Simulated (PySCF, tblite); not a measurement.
# C6H13BFP: geometry, infrared bands and NMR shifts

Wanted: the infrared bands and NMR shifts of C6H13BFP (`C=CC/C=C\[C@@H](F)[BH2-][PH3+]`), by calculation.

The runs use tblite 0.8.0 and PySCF 2.14.0, with density-fitted response routines of our own; the level of theory stands in each step. All values are computed, except where a source is named. Atoms are numbered from 0 throughout.

### 1 Starting geometry

22 atoms, charge 0, multiplicity 1; geometry from: force field or distance geometry start.

Bonds of the start (Å): C0–C1 1.33, C1–C2 1.51, C2–C3 1.45, C3–C4 1.33, C4–C5 1.47, C5–F6 1.41, C5–B7 1.60, B7–P8 1.90, C0–H9 1.10, C0–H10 1.10, C1–H11 1.10, C2–H12 1.08, C2–H13 1.12, C3–H14 1.11, C4–H15 1.10, C5–H16 1.09, B7–H17 1.20, B7–H18 1.18, P8–H19 1.40, P8–H20 1.38, P8–H21 1.42.

### 2 Optimising the geometry with GFN2-xTB

Job settings and geometry (Å):

```
{"job": {"kind": "relax", "xc": "GFN2-xTB", "basis": "xTB"}, "charge": 0, "multiplicity": 1}
C     -4.221500     0.099100    -0.268400
C     -2.982100     0.435000     0.062400
C     -1.780600    -0.322500    -0.448300
C     -1.051600    -0.879100     0.672600
C      0.210700    -0.620700     0.994400
C      1.082100     0.291500     0.241100
F      1.743600     1.112200     1.172200
B      2.272300    -0.412200    -0.554700
P      3.794400     0.708200    -0.405400
H     -5.065600     0.667100     0.136800
H     -4.446100    -0.735200    -0.948500
H     -2.769200     1.261900     0.752600
H     -1.199800     0.275500    -1.136500
H     -2.234300    -1.167300    -1.034600
H     -1.589000    -1.585500     1.336000
H      0.627700    -1.119300     1.877900
H      0.591600     0.985800    -0.434400
H      2.010800    -0.582800    -1.709400
H      2.584700    -1.460100    -0.111900
H      4.228900     1.190800    -1.645900
H      4.779100     0.040500     0.295400
H      3.403700     1.836400     0.354600
```

Command:

```bash
OMP_NUM_THREADS=1 python probes_run.py task.json out
```

This one command runs all jobs of the session in turn.

Log:

```text
step      E/eV     max force
  0    -758.14964    2.437
  1    -758.37438    1.063
  2    -758.50741    1.131
  3    -758.62907    0.801
  4    -758.71032    0.635
  5    -758.74899    0.417
  6    -758.77010    0.366
  7    -758.78957    0.360
  8    -758.80656    0.344
  9    -758.82238    0.316
 10    -758.83337    0.233
 11    -758.83972    0.187
 12    -758.84577    0.157
 13    -758.84978    0.127
 14    -758.85299    0.117
 15    -758.85597    0.132
 16    -758.85930    0.142
 17    -758.86271    0.139
 18    -758.86557    0.107
 19    -758.86783    0.120
 20    -758.87001    0.110
 21    -758.87240    0.136
 22    -758.87474    0.110
 23    -758.87666    0.083
 24    -758.87817    0.083
 25    -758.87953    0.100
 26    -758.88082    0.098
 27    -758.88191    0.082
 28    -758.88278    0.067
 29    -758.88361    0.066
 30    -758.88469    0.095
 31    -758.88623    0.098
 32    -758.88823    0.124
 33    -758.89040    0.114
 34    -758.89249    0.095
 35    -758.89488    0.108
 36    -758.89833    0.166
 37    -758.90325    0.205
 38    -758.90921    0.213
 39    -758.91551    0.171
 40    -758.92266    0.205
 41    -758.93195    0.282
 42    -758.94087    0.373
 43    -758.94201    0.539
 44    -758.96146    0.241
 45    -758.96995    0.176
 46    -758.97905    0.169
 47    -758.98675    0.237
 48    -758.99498    0.198
 49    -759.00093    0.163
 50    -759.00541    0.173
 51    -759.00869    0.234
 52    -759.01349    0.193
 53    -759.01884    0.109
 54    -759.02089    0.110
 55    -759.02303    0.095
 56    -759.02477    0.092
 57    -759.02614    0.060
 58    -759.02683    0.057
 59    -759.02723    0.053
 60    -759.02758    0.037
 61    -759.02798    0.042
 62    -759.02837    0.036
 63    -759.02872    0.056
 64    -759.02904    0.060
 65    -759.02940    0.049
 66    -759.02980    0.045
 67    -759.03020    0.044
 68    -759.03060    0.049
 69    -759.03101    0.044
 70    -759.03145    0.045
 71    -759.03183    0.042
 72    -759.03210    0.031
 73    -759.03230    0.032
 74    -759.03253    0.034
 75    -759.03282    0.034
 76    -759.03313    0.036
 77    -759.03340    0.030
 78    -759.03361    0.031
 79    -759.03385    0.038
 80    -759.03418    0.055
 81    -759.03460    0.062
 82    -759.03502    0.050
 83    -759.03538    0.046
 84    -759.03573    0.048
 85    -759.03617    0.044
 86    -759.03673    0.053
 87    -759.03728    0.050
 88    -759.03776    0.054
 89    -759.03826    0.048
 90    -759.03895    0.063
 91    -759.03995    0.076
 92    -759.04115    0.066
 93    -759.04224    0.061
 94    -759.04306    0.053
 95    -759.04381    0.064
 96    -759.04466    0.069
 97    -759.04544    0.060
 98    -759.04596    0.036
 99    -759.04629    0.056
100    -759.04666    0.044
101    -759.04720    0.043
102    -759.04776    0.055
103    -759.04847    0.060
104    -759.04905    0.042
105    -759.04954    0.042
106    -759.04999    0.045
107    -759.05041    0.047
108    -759.05092    0.046
109    -759.05149    0.045
110    -759.05198    0.048
111    -759.05236    0.052
112    -759.05273    0.046
113    -759.05311    0.037
114    -759.05343    0.031
115    -759.05362    0.028
116    -759.05380    0.025
117    -759.05399    0.030
118    -759.05421    0.038
119    -759.05445    0.040
120    -759.05472    0.051
121    -759.05504    0.048
122    -759.05538    0.036
123    -759.05567    0.037
124    -759.05589    0.050
125    -759.05611    0.039
126    -759.05650    0.037
127    -759.05709    0.047
128    -759.05772    0.051
129    -759.05828    0.046
130    -759.05861    0.033
131    -759.05883    0.030
132    -759.05899    0.038
133    -759.05913    0.027
134    -759.05924    0.023
135    -759.05935    0.022
136    -759.05946    0.028
137    -759.05958    0.037
138    -759.05972    0.038
139    -759.05988    0.031
140    -759.06003    0.027
141    -759.06017    0.027
142    -759.06032    0.025
143    -759.06046    0.026
144    -759.06058    0.029
145    -759.06068    0.026
146    -759.06074    0.022
147    -759.06083    0.020
148    -759.06092    0.017
149    -759.06100    0.022
150    -759.06107    0.024
151    -759.06116    0.017
152    -759.06124    0.016
153    -759.06129    0.014
154    -759.06132    0.013
155    -759.06135    0.012
156    -759.06139    0.013
157    -759.06143    0.012
158    -759.06147    0.016
159    -759.06151    0.017
160    -759.06156    0.018
161    -759.06161    0.019
162    -759.06167    0.020
163    -759.06176    0.022
164    -759.06187    0.024
165    -759.06201    0.023
166    -759.06218    0.028
167    -759.06234    0.040
168    -759.06248    0.038
169    -759.06262    0.037
170    -759.06276    0.033
171    -759.06288    0.020
172    -759.06298    0.023
173    -759.06304    0.015
174    -759.06309    0.014
175    -759.06313    0.011
176    -759.06316    0.011
177    -759.06319    0.009
```

Step by step: (not every step is listed)

```tsv
step	energy from step 0 (eV)	largest force (eV/Å)
0	0.0000	2.4369
1	-0.2247	1.0631
2	-0.3578	1.1309
3	-0.4794	0.8015
4	-0.5607	0.6351
5	-0.5994	0.4171
6	-0.6205	0.3663
7	-0.6399	0.3603
8	-0.6569	0.3439
24	-0.7285	0.0827
40	-0.7730	0.2054
56	-0.8751	0.0924
72	-0.8825	0.0312
88	-0.8881	0.0535
104	-0.8994	0.0420
120	-0.9051	0.0506
136	-0.9098	0.0276
152	-0.9116	0.0162
168	-0.9128	0.0384
172	-0.9133	0.0230
173	-0.9134	0.0147
174	-0.9135	0.0141
175	-0.9135	0.0108
176	-0.9135	0.0114
177	-0.9135	0.0085
```

Close pairs (by a distance rule), those that changed most:

```tsv
bond	before (Å)	after (Å)	change (Å)
C5–B7	1.595	1.660	+0.065
C2–C3	1.448	1.502	+0.054
P8–H21	1.415	1.377	-0.039
C2–H13	1.124	1.092	-0.032
B7–P8	1.896	1.927	+0.031
C3–H14	1.108	1.081	-0.027
C5–F6	1.406	1.433	+0.027
C0–H10	1.100	1.078	-0.021
```

The next job starts from the end point, and lists it.

### 3 Infrared spectrum with GFN2-xTB

Job settings and geometry (Å):

```
{"job": {"kind": "ir", "xc": "GFN2-xTB", "basis": "xTB"}, "charge": 0, "multiplicity": 1}
C     -4.084027     0.003342    -0.243302
C     -2.799892     0.272415    -0.103207
C     -1.686544    -0.669298    -0.454442
C     -0.895811    -1.004703     0.778266
C      0.234852    -0.415979     1.137341
C      0.947981     0.637173     0.363241
F      1.913150     1.237201     1.236206
B      1.818173     0.089513    -0.940393
P      3.614137     0.426924    -0.328415
H     -4.849736     0.708677     0.033017
H     -4.425467    -0.935262    -0.649278
H     -2.482046     1.219271     0.313912
H     -1.029535    -0.201631    -1.190610
H     -2.101534    -1.583093    -0.884098
H     -1.326321    -1.767115     1.412501
H      0.739451    -0.722704     2.044041
H      0.273261     1.461091     0.114340
H      1.668267     0.735777    -1.929274
H      1.728029    -1.080892    -1.133430
H      4.670698     0.030069    -1.134832
H      4.041108    -0.142319     0.850276
H      4.021396     1.720928    -0.094278
```

Log:

```text
mode    cm-1     km/mol
  1      19.7      4.87
  2      30.3      0.40
  3      41.3      2.15
  4      67.7      0.05
  5     145.6      0.86
  6     198.6     14.36
  7     212.3     35.63
  8     266.7      1.07
  9     294.9      0.74
 10     342.5      9.69
 11     369.5      1.26
 12     381.7      2.42
 13     441.1      6.66
 14     465.4      0.89
 15     509.3      4.40
 16     578.5      0.99
 17     632.6      3.35
 18     644.2      2.39
 19     730.6     14.22
 20     753.4     10.59
 21     827.2     20.66
 22     891.2     14.22
 23     898.6     35.61
 24     915.3     15.48
 25     919.6      3.71
 26     925.9     15.03
 27     975.6      3.50
 28     985.4    325.71
 29    1012.1      2.05
 30    1024.2     10.20
 31    1060.3     66.56
 32    1078.4      3.48
 33    1108.3     26.52
 34    1112.1     19.63
 35    1129.0     14.43
 36    1168.1     11.81
 37    1188.5      1.69
 38    1200.8     30.29
 39    1240.9      1.94
 40    1260.0      2.29
 41    1273.2      3.77
 42    1299.3      2.89
 43    1354.8     24.27
 44    1415.6      5.20
 45    1471.9      0.80
 46    1711.1     16.53
 47    1725.3     14.67
 48    2348.0    177.37
 49    2419.4    120.36
 50    2430.9     89.79
 51    2452.1    173.42
 52    2468.3     99.26
 53    2934.9     31.29
 54    2978.3     29.54
 55    2983.2     22.97
 56    3054.9      8.32
 57    3055.0     41.40
 58    3071.3     69.37
 59    3094.4     28.13
 60    3119.3     60.15
```

The strongest bands and the atoms that carry them (share of the mass-weighted mode):

```tsv
cm⁻¹	km/mol	atoms
985	325.7	H17 32 %, H18 24 %, B7 18 %
1060	66.6	H19 24 %, H20 22 %, H21 21 %
2348	177.4	H19 95 %
2419	120.4	H20 55 %, H21 41 %
2431	89.8	H21 53 %, H20 40 %
2452	173.4	H17 83 %
2468	99.3	H18 87 %
3071	69.4	H14 60 %, H15 32 %
```

### 4 Nuclear shieldings: PBE0/pcSseg-1

Same as in step 3 but for these lines:

```diff
@@ -1,2 +1,2 @@
-{"job": {"kind": "ir", "xc": "GFN2-xTB", "basis": "xTB"}, "charge": 0, "multiplicity": 1}
+{"job": {"kind": "nmr", "xc": "PBE0", "basis": "pcSseg-1"}, "charge": 0, "multiplicity": 1}
 C     -4.084027     0.003342    -0.243302
```

With the program's defaults for keys left out, this is: GIAO PBE0/pcSseg-1 NMR shielding, non-relativistic, gas phase.

Log:

```text
coarse grid: 18376 points
cycle   1  E = -701.6709277303  dE =  9.621e-01  |g| = 6.010e-01  |ddm| = 4.082e+00
cycle   2  E = -701.6644338358  dE =  6.494e-03  |g| = 6.886e-01  |ddm| = 1.280e+00
cycle   3  E = -701.7584028514  dE = -9.397e-02  |g| = 9.778e-02  |ddm| = 6.727e-01
cycle   4  E = -701.7599095746  dE = -1.507e-03  |g| = 3.702e-02  |ddm| = 1.182e-01
cycle   5  E = -701.7602001102  dE = -2.905e-04  |g| = 8.070e-03  |ddm| = 3.976e-02
cycle   6  E = -701.7602107907  dE = -1.068e-05  |g| = 4.619e-03  |ddm| = 1.152e-02
cycle   7  E = -701.7602161149  dE = -5.324e-06  |g| = 5.001e-04  |ddm| = 4.214e-03
final grid: 171824 points
cycle   8  E = -701.8216572913  dE = -6.692e-05  |g| = 9.082e-03  |ddm| = 4.427e-02
cycle   9  E = -701.8216484471  dE =  8.844e-06  |g| = 1.140e-02  |ddm| = 1.927e-02
cycle  10  E = -701.8216784832  dE = -3.004e-05  |g| = 1.799e-03  |ddm| = 1.096e-02
cycle  11  E = -701.8216790827  dE = -5.994e-07  |g| = 2.987e-04  |ddm| = 1.683e-03
cycle  12  E = -701.8216790989  dE = -1.619e-08  |g| = 1.343e-04  |ddm| = 3.343e-04
cycle  13  E = -701.8216791026  dE = -3.771e-09  |g| = 4.315e-05  |ddm| = 1.216e-04
cycle  14  E = -701.8216791031  dE = -4.338e-10  |g| = 1.043e-05  |ddm| = 4.742e-05
converged SCF energy = -701.8216791031

GIAO shielding tensors (ppm)
atom      isotropic    diamagn.    paramagn.     s11        s22        s33       span
  0 C       66.480     251.212    -184.732    -44.574     87.398    156.615    201.189
  1 C       41.717     256.170    -214.453    -82.126     51.572    155.705    237.831
  2 C      146.710     248.094    -101.384    129.142    146.028    164.960     35.818
  3 C       58.985     258.040    -199.055    -49.551     70.517    155.989    205.541
  4 C       39.765     255.523    -215.757    -69.111     56.781    131.626    200.738
  5 C       90.013     247.921    -157.908     46.459     68.937    154.643    108.184
  6 F      367.900     477.578    -109.678    323.734    366.105    413.861     90.127
  7 B      135.748     187.336     -51.588    112.960    136.168    158.116     45.155
  8 P      490.104     966.589    -476.485    460.226    476.817    533.269     73.043
  9 H       26.522      27.747      -1.226     23.467     25.397     30.701      7.234
 10 H       26.418      29.993      -3.575     22.945     25.782     30.526      7.581
 11 H       25.724      32.227      -6.502     22.613     24.446     30.115      7.502
 12 H       28.846      32.987      -4.141     24.528     28.448     33.561      9.033
 13 H       29.237      32.706      -3.469     26.064     28.370     33.277      7.213
 14 H       26.371      32.905      -6.534     23.775     26.460     28.879      5.103
 15 H       25.293      32.943      -7.649     22.975     24.352     28.553      5.578
 16 H       25.914      32.881      -6.967     22.684     24.755     30.303      7.619
 17 H       29.211      29.466      -0.255     25.957     29.870     31.807      5.851
 18 H       29.883      29.468       0.415     26.037     30.975     32.638      6.601
 19 H       28.326      26.825       1.501     24.152     24.550     36.277     12.125
 20 H       27.844      29.292      -1.448     23.239     25.762     34.532     11.293
 21 H       27.903      28.650      -0.747     23.322     25.447     34.939     11.618
```

Run time: 2 min. Hardware: 1 thread of Arm Neoverse N1, shared host; peak memory 1.1 GiB.

Shifts follow as δ = σ(reference) − σ, with reference shieldings (ppm) from runs at the same level and on the same kind of geometry: 1H TMS 31.72, 13C TMS 186.9, 19F CFCl3 170.9, 31P H3PO4 318.4, 11B BF3·OEt2 100.1. The references are single molecules in the gas phase, so shifts against H2O, NH3, PH3, H3PO4 or CFCl3 are not on the usual liquid scales and can be off by tens of ppm. Atoms listed in one row are averaged.

```tsv
atoms	environment	σ (ppm)	δ (ppm)	δ scaled to CDCl3
C4	alkene CH	39.8	147.2	141.7
C1	alkene CH	41.7	145.2	139.8
C3	alkene CH	59.0	127.9	123.0
C0	terminal =CH2 carbon	66.5	120.4	115.6
C5	allylic sp3 CH bonded to B and F	90.0	96.9	92.7
C2	allylic sp3 CH2	146.7	40.2	37.3
H15	hydrogen on an alkene CH	25.29	6.42	6.16
H11	hydrogen on an alkene CH	25.72	5.99	5.76
H16	hydrogen on an allylic sp3 CH bonded to B and F	25.91	5.80	5.58
H14	hydrogen on an alkene CH	26.37	5.35	5.15
H10	hydrogen on a terminal =CH2 carbon	26.42	5.30	5.10
H9	hydrogen on a terminal =CH2 carbon	26.52	5.20	5.00
H19, H20, H21	hydrogen on a phosphorus bonded to B	28.02	3.69	–
H12	hydrogen on an allylic sp3 CH2	28.85	2.87	2.81
H17	hydrogen on a boron bonded to C, P	29.21	2.51	–
H13	hydrogen on an allylic sp3 CH2	29.24	2.48	2.44
H18	hydrogen on a boron bonded to C, P	29.88	1.83	–
F6	fluorine on an sp3 carbon	367.9	-197.0	–
B7	boron bonded to C, P, 2 H	135.7	-35.7	–
P8	phosphorus bonded to B, 3 H	490.1	-171.7	–
```

The scaled column applies a straight-line fit of computed shieldings to shifts measured in CDCl3, and one for carbons that bear F (root-mean-square error 0.16 ppm for H, 1.9 ppm for C).

Charges from the same density, by scheme (e):

```tsv
atoms	Mulliken	IAO	Hirshfeld	ESP fit
C0	-0.15	-0.33	-0.11	-0.53
C1	-0.22	-0.12	-0.04	-0.11
C2	-0.18	-0.27	-0.07	0.13
C3	-0.16	-0.16	-0.05	-0.27
C4	-0.14	-0.16	-0.06	-0.38
C5	0.06	0.06	0.00	0.39
F6	-0.40	-0.37	-0.11	-0.32
B7	-0.21	-0.49	-0.10	-0.02
P8	0.14	0.62	0.30	0.25
```

Mayer bond orders: C0–C1 1.98, C1–C2 1.02, C2–C3 1.04, C3–C4 1.92, C4–C5 1.03, C5–F6 0.73, C5–B7 0.88, B7–P8 0.77.

Orbitals, density, ELF and potential are computed afterwards from the orbital file.

Frontier orbitals at PBE0/pcSseg-1, with the share of their density that lies nearest to each atom:

```tsv
orbital	energy (eV)	lies on
HOMO	-6.62	C3, C4 about 27 % each; C5 7 %; B7 6 %
LUMO	0.14	C3, C4 about 15 % each; C0, C1 about 12 % each
```

ELF in a plane through or near 7 of the atoms.

Values, 10 rows by 14 columns:
```
0.00 0.00 0.00 0.00 0.00 0.00 0.00 0.00 0.00 0.00 0.00 0.00 0.00 0.00
0.00 0.00 0.00 0.00 0.00 0.00 0.03 0.00 0.00 0.00 0.00 0.00 0.00 0.00
0.00 0.00 0.00 0.01 0.00 0.09 0.99 0.21 0.26 0.10 0.00 0.00 0.00 0.00
0.00 0.00 0.35 1.00 0.23 0.01 0.93 0.53 0.82 0.18 0.04 0.03 0.00 0.00
0.00 0.00 0.20 0.99 0.55 0.07 0.60 0.79 0.68 0.16 0.39 0.34 0.02 0.00
0.00 0.01 0.81 0.20 0.71 0.20 0.47 0.04 0.37 0.82 0.44 0.98 0.13 0.00
0.00 0.02 0.98 0.87 0.59 0.46 0.33 0.55 0.98 0.15 0.32 0.72 0.04 0.00
0.00 0.00 0.07 0.04 0.15 1.00 0.86 0.00 0.19 0.01 0.09 0.04 0.00 0.00
0.00 0.00 0.00 0.00 0.02 0.49 0.07 0.00 0.00 0.00 0.00 0.00 0.00 0.00
0.00 0.00 0.00 0.00 0.00 0.00 0.00 0.00 0.00 0.00 0.00 0.00 0.00 0.00
```
The map spans 14.7 Å across and 9.7 Å up, centred on the molecule. Atoms in the plane (x, y in Å): C2 (1.7, -0.3), C3 (1.0, 1.1), B7 (-1.8, -0.8), H10 (4.5, -0.5), H12 (1.0, -1.1), H15 (-0.6, 2.2), H20 (-4.0, 1.1).

On the surface of density 0.002 e/bohr³ the electrostatic potential runs from -1.03 V near F6 to 1.42 V near H19.

### 5 Results

```
                                                              quantity                                                                 value
                             strongest single infrared mode (GFN2-xTB)                                                  985 cm⁻¹, 326 km/mol
                                          zero-point energy (GFN2-xTB)                                                        106.8 kcal/mol
                                13C shifts against TMS (PBE0/pcSseg-1)                            147.2, 145.2, 127.9, 120.4, 96.9, 40.2 ppm
1H shifts against TMS (PBE0/pcSseg-1, means over atoms taken as alike)  6.42, 5.99, 5.80, 5.35, 5.30, 5.20, 3.69, 2.87, 2.51, 2.48, 1.83 ppm
                              19F shifts against CFCl3 (PBE0/pcSseg-1)                                                            -197.0 ppm
                           11B shifts against BF3·OEt2 (PBE0/pcSseg-1)                                                             -35.7 ppm
                              31P shifts against H3PO4 (PBE0/pcSseg-1)                                                            -171.7 ppm
                                 surface potential, least and greatest                                                    -1.03 V and 1.42 V
```

In words: Relaxing lowered the energy by 0.914 eV in 177 steps; the close pair that moved most is C5–B7, from 1.595 to 1.660 Å. No mode is imaginary among the 60: a minimum at this level. The strongest single mode, at 985 cm⁻¹, is spread over several atoms, H17, H18, B7 among them. GFN2-xTB is a fitted tight-binding method: band positions and strengths are rough. Its intensities can rank the bands wrongly. At PBE0/pcSseg-1: The largest span, 238 ppm, is at C1, where the paramagnetic term is -214 ppm.
